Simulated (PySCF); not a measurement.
# PdCl6 (-2): NMR shieldings

Wanted: NMR shieldings for PdCl6 (-2) (`[Cl][Pd-2]([Cl])([Cl])([Cl])([Cl])[Cl]`).

Programs: PySCF 2.14.0, with routines of our own; each step states its level. All values are computed. Atoms count from 0.

4 further runs of the same task are left out: 4 for a known fault of the program.

## (1) The system as given

7 atoms, charge -2, multiplicity 1; geometry from: GFN2-xTB.

## (2) Geometry optimisation at PBE0-D3(BJ)/def2-SVP

Job settings and geometry (Å):

```
{"job": {"xc": "PBE0", "basis": "def2-SVP", "d3": "d3bj", "grid": 1, "maxiter": 30, "shake": 0.03, "kind": "geom"}, "charge": -2, "multiplicity": 1}
Pd     0.060890    -0.078110     0.012170
Cl    -0.036470    -0.024350     2.317960
Cl    -0.040450     0.002630    -2.351090
Cl     2.424020     0.010590     0.009010
Cl    -2.333960    -0.015870    -0.053810
Cl    -0.019720     2.336610     0.004290
Cl     0.037550    -2.333510    -0.007070
```

Launch:

```
OMP_NUM_THREADS=1 python heavy_run.py task.json out
```

The driver reads the jobs from task.json and runs them one after another.

Output:

```text
step   0  E = -2887.49059597  max force = 0.039117
step   1  E = -2887.49463195  max force = 0.013342
step   2  E = -2887.49492600  max force = 0.001828
step   3  E = -2887.49528684  max force = 0.002914
step   4  E = -2887.49533883  max force = 0.000427
step   5  E = -2887.49534468  max force = 0.000133
optimisation converged
```

Run time: 75 s. Hardware: 1 thread of Intel Xeon Platinum 8488C, shared host; peak memory 0.59 GiB.

Relaxation path:

| step | energy from step 0 (eV) | largest force component (eV/Å) |
| --- | --- | --- |
| 0 | 0.0000 | 2.0115 |
| 1 | -0.1098 | 0.6861 |
| 2 | -0.1178 | 0.0940 |
| 3 | -0.1276 | 0.1498 |
| 4 | -0.1291 | 0.0220 |
| 5 | -0.1292 | 0.0068 |

Close pairs (by a distance rule), those that changed most:

| bond | before (Å) | after (Å) | change (Å) |
| --- | --- | --- | --- |
| Pd0–Cl6 | 2.256 | 2.350 | +0.094 |
| Pd0–Cl5 | 2.416 | 2.349 | -0.067 |
| Pd0–Cl4 | 2.397 | 2.349 | -0.047 |
| Pd0–Cl1 | 2.308 | 2.350 | +0.041 |
| Pd0–Cl2 | 2.367 | 2.349 | -0.018 |
| Pd0–Cl3 | 2.365 | 2.349 | -0.015 |

The final coordinates are the input of the step that follows.

| at the end point | value |
| --- | --- |
| point group (found at 0.08 Å tolerance) | Oh |
| rotational constants (GHz, main isotopes) | 0.655, 0.654, 0.654 |

## (3) NMR shieldings: PBE/pcSseg-1 Pd:us-x2c-TZVPall-2c, spin–orbit

Job settings and geometry (Å):

```
{"job": {"xc": "PBE", "basis": {"default": "pcSseg-1", "Pd": "us-x2c-TZVPall-2c"}, "rel": "so", "kind": "hnmr"}, "charge": -2, "multiplicity": 1}
Pd     0.013281    -0.014888    -0.009645
Cl    -0.003798    -0.024252     2.339801
Cl     0.025532    -0.003772    -2.358870
Cl     2.362459     0.006467     0.002771
Cl    -2.335872    -0.035143    -0.027324
Cl    -0.005269     2.334319     0.003452
Cl     0.035526    -2.364741    -0.018725
```

Level: PBE/pcSseg-1 Pd:us-x2c-TZVPall-2c GIAO NMR shielding, X2C with spin-orbit coupling, screened-nuclear two-electron part, Gaussian nuclei, gas phase.

Output:

```text
spin-free SCF
coarse grid: 46072 points
cycle   1  E = -7810.3698458949  dE =  2.093e+00  |g| = 3.617e+00  |ddm| = 9.364e+00
cycle   2  E = -7798.9142955811  dE =  1.146e+01  |g| = 1.011e+01  |ddm| = 1.076e+01
cycle   3  E = -7810.2831322258  dE = -1.137e+01  |g| = 3.749e+00  |ddm| = 8.723e+00
cycle   4  E = -7810.0690093225  dE =  2.141e-01  |g| = 2.674e+00  |ddm| = 3.813e+00
cycle   5  E = -7812.6920092647  dE = -2.623e+00  |g| = 4.284e-01  |ddm| = 3.990e+00
cycle   6  E = -7812.6845504721  dE =  7.459e-03  |g| = 4.514e-01  |ddm| = 5.209e-01
cycle   7  E = -7812.7237611247  dE = -3.921e-02  |g| = 1.087e-01  |ddm| = 3.640e-01
cycle   8  E = -7812.7201032378  dE =  3.658e-03  |g| = 1.412e-01  |ddm| = 2.929e-01
cycle   9  E = -7812.7264343977  dE = -6.331e-03  |g| = 3.984e-02  |ddm| = 1.987e-01
cycle  10  E = -7812.7268030731  dE = -3.687e-04  |g| = 1.006e-02  |ddm| = 4.157e-02
cycle  11  E = -7812.7268140983  dE = -1.103e-05  |g| = 5.014e-03  |ddm| = 1.469e-02
cycle  12  E = -7812.7268163215  dE = -2.223e-06  |g| = 4.281e-03  |ddm| = 1.167e-02
cycle  13  E = -7812.7268225756  dE = -6.254e-06  |g| = 2.363e-04  |ddm| = 5.671e-03
final grid: 84880 points
cycle  14  E = -7812.7251487695  dE = -1.101e-06  |g| = 1.812e-03  |ddm| = 2.034e-03
cycle  15  E = -7812.7251457739  dE =  2.996e-06  |g| = 4.566e-03  |ddm| = 2.722e-03
cycle  16  E = -7812.7251484912  dE = -2.717e-06  |g| = 1.628e-03  |ddm| = 3.069e-03
cycle  17  E = -7812.7251488450  dE = -3.538e-07  |g| = 4.669e-04  |ddm| = 1.176e-03
cycle  18  E = -7812.7251489105  dE = -6.541e-08  |g| = 1.021e-04  |ddm| = 6.400e-04
cycle  19  E = -7812.7251489136  dE = -3.156e-09  |g| = 1.367e-05  |ddm| = 1.258e-04
converged SCF energy = -7812.7251489136
two-component SCF
cycle   1  E = -7812.3367324271  dE = -7.812e+03  |FDS-SDF| = 3.128e+01
cycle   2  E = -7813.2055753458  dE = -8.688e-01  |FDS-SDF| = 4.217e-02
cycle   3  E = -7813.2054751889  dE =  1.002e-04  |FDS-SDF| = 2.457e-02
cycle   4  E = -7813.2044878516  dE =  9.873e-04  |FDS-SDF| = 8.388e-02
cycle   5  E = -7813.2055780507  dE = -1.090e-03  |FDS-SDF| = 5.272e-03
cycle   6  E = -7813.2055834909  dE = -5.440e-06  |FDS-SDF| = 3.948e-04
cycle   7  E = -7813.2055835296  dE = -3.863e-08  |FDS-SDF| = 5.658e-05
cycle   8  E = -7813.2055835296  dE = -2.365e-11  |FDS-SDF| = 4.720e-05
converged, E = -7813.2055835296

Field gradients (au) and densities at the nuclei (bohr^-3)
atom        Vxx        Vyy        Vzz        centre      nuclear mean
  0 Pd    -0.0005    -0.0013     0.0018     119940.685     119471.433
  1 Cl    -1.5604    -1.5623     3.1228       2816.899       2816.847
  2 Cl    -1.5609    -1.5630     3.1240       2816.899       2816.847
  3 Cl    -1.5605    -1.5624     3.1229       2816.899       2816.847
  4 Cl    -1.5608    -1.5628     3.1236       2816.899       2816.847
  5 Cl    -1.5626    -1.5627     3.1253       2816.899       2816.848
  6 Cl    -1.5609    -1.5611     3.1220       2816.899       2816.847
without picture change
  0 Pd                           0.0019                    228491.721

Core orbital energies (eV)
atom   shell        mean    spread
  0 Pd 1s       -24123.073   0.000
  0 Pd 2s        -3521.359   0.000
  0 Pd 3s         -633.740   0.000
  0 Pd 4s          -83.447   0.000
  0 Pd 2p1/2     -3265.607   0.000
  0 Pd 2p3/2     -3107.286   0.000
  0 Pd 3p1/2      -533.022   0.000
  0 Pd 3p3/2      -505.327   0.000
  0 Pd 4p1/2       -52.277   0.000
  0 Pd 4p3/2       -47.788   0.000
  0 Pd 3d3/2      -327.075   0.000
  0 Pd 3d5/2      -321.668   0.090
  1 Cl 1s        -2740.051   0.000
  1 Cl 2s         -242.593   0.000
  1 Cl 2p1/2      -182.769   0.000
  1 Cl 2p3/2      -181.116   0.167
  2 Cl 1s        -2740.051   0.000
  2 Cl 2s         -242.593   0.000
  2 Cl 2p1/2      -182.769   0.000
  2 Cl 2p3/2      -181.116   0.167
  3 Cl 1s        -2740.051   0.000
  3 Cl 2s         -242.593   0.000
  3 Cl 2p1/2      -182.769   0.000
  3 Cl 2p3/2      -181.116   0.167
  4 Cl 1s        -2740.050   0.000
  4 Cl 2s         -242.593   0.000
  4 Cl 2p1/2      -182.769   0.000
  4 Cl 2p3/2      -181.116   0.167
  5 Cl 1s        -2740.052   0.000
  5 Cl 2s         -242.595   0.000
  5 Cl 2p1/2      -182.770   0.000
  5 Cl 2p3/2      -181.118   0.167
  6 Cl 1s        -2740.049   0.000
  6 Cl 2s         -242.592   0.000
  6 Cl 2p1/2      -182.767   0.000
  6 Cl 2p3/2      -181.115   0.167

Shielding tensors (ppm)
atom      isotropic    diamagn.    paramagn.     s11        s22        s33       span
  0 Pd     -678.47     4252.24    -4930.72    -679.01    -678.86    -677.54       1.47
  1 Cl      500.08     1123.13     -623.05     215.92     217.53    1066.79     850.87
  2 Cl      499.85     1123.12     -623.27     216.19     216.70    1066.66     850.47
  3 Cl      500.37     1123.12     -622.75     216.54     217.80    1066.77     850.24
  4 Cl      499.98     1123.14     -623.16     216.50     216.75    1066.67     850.17
  5 Cl      499.28     1123.13     -623.85     215.46     215.81    1066.59     851.13
  6 Cl      499.64     1123.12     -623.49     215.88     216.15    1066.87     850.99
```

It took 2.4 min on 1 thread of Intel Xeon Platinum 8488C, shared host; peak memory 1.4 GiB.

Key values:

| quantity | value |
| --- | --- |
| energy from spin-orbit coupling | -0.4804 Eh |

## (4) NMR shieldings: PBE/pcSseg-1 Pd:us-x2c-TZVPall-2c, spin-free

Job settings and geometry (Å):

```
{"job": {"xc": "PBE", "basis": {"default": "pcSseg-1", "Pd": "us-x2c-TZVPall-2c"}, "rel": "sf", "kind": "hnmr"}, "charge": -2, "multiplicity": 1}
Pd     0.013281    -0.014888    -0.009645
Cl    -0.003798    -0.024252     2.339801
Cl     0.025532    -0.003772    -2.358870
Cl     2.362459     0.006467     0.002771
Cl    -2.335872    -0.035143    -0.027324
Cl    -0.005269     2.334319     0.003452
Cl     0.035526    -2.364741    -0.018725
```

With the program's defaults for keys left out, this is: PBE/pcSseg-1 Pd:us-x2c-TZVPall-2c GIAO NMR shielding, spin-free X2C, Gaussian nuclei, gas phase.

Output:

```text
spin-free SCF
coarse grid: 46072 points
cycle   1  E = -7810.3698458949  dE =  2.093e+00  |g| = 3.617e+00  |ddm| = 9.364e+00
cycle   2  E = -7798.9142955811  dE =  1.146e+01  |g| = 1.011e+01  |ddm| = 1.076e+01
cycle   3  E = -7810.2831322258  dE = -1.137e+01  |g| = 3.749e+00  |ddm| = 8.723e+00
cycle   4  E = -7810.0690093225  dE =  2.141e-01  |g| = 2.674e+00  |ddm| = 3.813e+00
cycle   5  E = -7812.6920092647  dE = -2.623e+00  |g| = 4.284e-01  |ddm| = 3.990e+00
cycle   6  E = -7812.6845504721  dE =  7.459e-03  |g| = 4.514e-01  |ddm| = 5.209e-01
cycle   7  E = -7812.7237611247  dE = -3.921e-02  |g| = 1.087e-01  |ddm| = 3.640e-01
cycle   8  E = -7812.7201032378  dE =  3.658e-03  |g| = 1.412e-01  |ddm| = 2.929e-01
cycle   9  E = -7812.7264343977  dE = -6.331e-03  |g| = 3.984e-02  |ddm| = 1.987e-01
cycle  10  E = -7812.7268030731  dE = -3.687e-04  |g| = 1.006e-02  |ddm| = 4.157e-02
cycle  11  E = -7812.7268140983  dE = -1.103e-05  |g| = 5.014e-03  |ddm| = 1.469e-02
cycle  12  E = -7812.7268163215  dE = -2.223e-06  |g| = 4.281e-03  |ddm| = 1.167e-02
cycle  13  E = -7812.7268225756  dE = -6.254e-06  |g| = 2.363e-04  |ddm| = 5.671e-03
final grid: 84880 points
cycle  14  E = -7812.7251487695  dE = -1.101e-06  |g| = 1.812e-03  |ddm| = 2.034e-03
cycle  15  E = -7812.7251457739  dE =  2.996e-06  |g| = 4.566e-03  |ddm| = 2.722e-03
cycle  16  E = -7812.7251484912  dE = -2.717e-06  |g| = 1.628e-03  |ddm| = 3.069e-03
cycle  17  E = -7812.7251488450  dE = -3.538e-07  |g| = 4.669e-04  |ddm| = 1.176e-03
cycle  18  E = -7812.7251489105  dE = -6.541e-08  |g| = 1.021e-04  |ddm| = 6.400e-04
cycle  19  E = -7812.7251489136  dE = -3.156e-09  |g| = 1.367e-05  |ddm| = 1.258e-04
converged SCF energy = -7812.7251489136
check of the scalar solution
cycle   1  E = -7812.7251489136  dE = -7.813e+03  |FDS-SDF| = 1.645e+00
cycle   2  E = -7812.7253162191  dE = -1.673e-04  |FDS-SDF| = 6.203e-04
cycle   3  E = -7812.7253162113  dE =  7.803e-09  |FDS-SDF| = 2.310e-04
cycle   4  E = -7812.7253161181  dE =  9.321e-08  |FDS-SDF| = 8.122e-04
cycle   5  E = -7812.7253162194  dE = -1.013e-07  |FDS-SDF| = 2.103e-05
cycle   6  E = -7812.7253162195  dE = -1.073e-10  |FDS-SDF| = 5.801e-06
converged, E = -7812.7253162195

Field gradients (au) and densities at the nuclei (bohr^-3)
atom        Vxx        Vyy        Vzz        centre      nuclear mean
  0 Pd    -0.0005    -0.0013     0.0018     119890.582     119421.333
  1 Cl    -1.5631    -1.5650     3.1281       2816.915       2816.864
  2 Cl    -1.5636    -1.5657     3.1294       2816.915       2816.864
  3 Cl    -1.5632    -1.5650     3.1283       2816.915       2816.864
  4 Cl    -1.5635    -1.5654     3.1290       2816.915       2816.864
  5 Cl    -1.5652    -1.5653     3.1306       2816.916       2816.864
  6 Cl    -1.5636    -1.5638     3.1275       2816.915       2816.864
without picture change
  0 Pd                           0.0019                    228497.532

Core orbital energies (eV)
atom   shell        mean    spread
  0 Pd 1s       -24124.043   0.000
  0 Pd 2s        -3521.529   0.000
  0 Pd 3s         -633.767   0.000
  0 Pd 4s          -83.439   0.000
  0 Pd 2p        -3158.481   0.000
  0 Pd 3p         -514.283   0.000
  0 Pd 4p          -49.222   0.001
  0 Pd 3d         -323.833   0.150
  1 Cl 1s        -2740.050   0.000
  1 Cl 2s         -242.593   0.000
  1 Cl 2p         -181.666   0.264
  2 Cl 1s        -2740.050   0.000
  2 Cl 2s         -242.593   0.000
  2 Cl 2p         -181.666   0.264
  3 Cl 1s        -2740.050   0.000
  3 Cl 2s         -242.593   0.000
  3 Cl 2p         -181.666   0.264
  4 Cl 1s        -2740.050   0.000
  4 Cl 2s         -242.593   0.000
  4 Cl 2p         -181.666   0.264
  5 Cl 1s        -2740.051   0.000
  5 Cl 2s         -242.594   0.000
  5 Cl 2p         -181.667   0.264
  6 Cl 1s        -2740.049   0.000
  6 Cl 2s         -242.592   0.000
  6 Cl 2p         -181.666   0.264

Shielding tensors (ppm)
atom      isotropic    diamagn.    paramagn.     s11        s22        s33       span
  0 Pd    -1503.34     4569.57    -6072.91   -1503.88   -1503.85   -1502.28       1.61
  1 Cl      523.49     1140.75     -617.26     248.42     250.28    1071.78     823.36
  2 Cl      523.27     1140.74     -617.47     248.97     249.14    1071.69     822.72
  3 Cl      523.79     1140.74     -616.95     249.06     250.57    1071.75     822.68
  4 Cl      523.40     1140.75     -617.36     249.22     249.28    1071.70     822.48
  5 Cl      522.66     1140.75     -618.10     247.98     248.33    1071.66     823.69
  6 Cl      523.04     1140.74     -617.70     248.51     248.73    1071.87     823.36
```

Wall time 39 s (1 thread of Intel Xeon Platinum 8488C, shared host); peak memory 1.1 GiB.

## (5) Shieldings side by side

| run | Pd0 | Cl3 | Cl4 | Cl2 | Cl1 | Cl6 | Cl5 | time |
| --- | --- | --- | --- | --- | --- | --- | --- | --- |
| step 3, PBE/pcSseg-1 Pd:us-x2c-TZVPall-2c, spin–orbit | -678.5 | 500.4 | 500.0 | 499.9 | 500.1 | 499.6 | 499.3 | 2.4 min |
| step 4, PBE/pcSseg-1 Pd:us-x2c-TZVPall-2c, spin-free | -1503.3 | 523.8 | 523.4 | 523.3 | 523.5 | 523.0 | 522.7 | 39 s |

## (6) What came out

| quantity | value |
| --- | --- |
| point group | Oh |
| rotational constants (main isotopes) | 0.65, 0.65, 0.65 GHz |
| energy from spin-orbit coupling (step 3, PBE/pcSseg-1 Pd:us-x2c-TZVPall-2c, spin–orbit) | -0.4804 Eh |
| shieldings (step 3, PBE/pcSseg-1 Pd:us-x2c-TZVPall-2c, spin–orbit) | Pd0 -678.5, Cl1 500.1, Cl2 499.9, Cl3 500.4, Cl4 500.0, Cl5 499.3, Cl6 499.6 ppm |
| shieldings (step 4, PBE/pcSseg-1 Pd:us-x2c-TZVPall-2c, spin-free) | Pd0 -1503.3, Cl1 523.5, Cl2 523.3, Cl3 523.8, Cl4 523.4, Cl5 522.7, Cl6 523.0 ppm |

What this shows: The start was shaken at random, so part of the energy gained undoes that. Over 5 steps the energy fell by 0.129 eV; of the close pairs, Pd0–Cl6 changed most, 2.256 to 2.350 Å. No frequency check was run at this level, so the end point may be a saddle. In steps 3, 4 the highest level lies above zero, so the outer electrons are held by the basis. A contracted two-component basis is stiff near heavy nuclei, so the absolute shieldings of the heavy atoms from it are rough. Pd0 moves most between the runs, by 825 ppm; the labels say what changes from run to run.
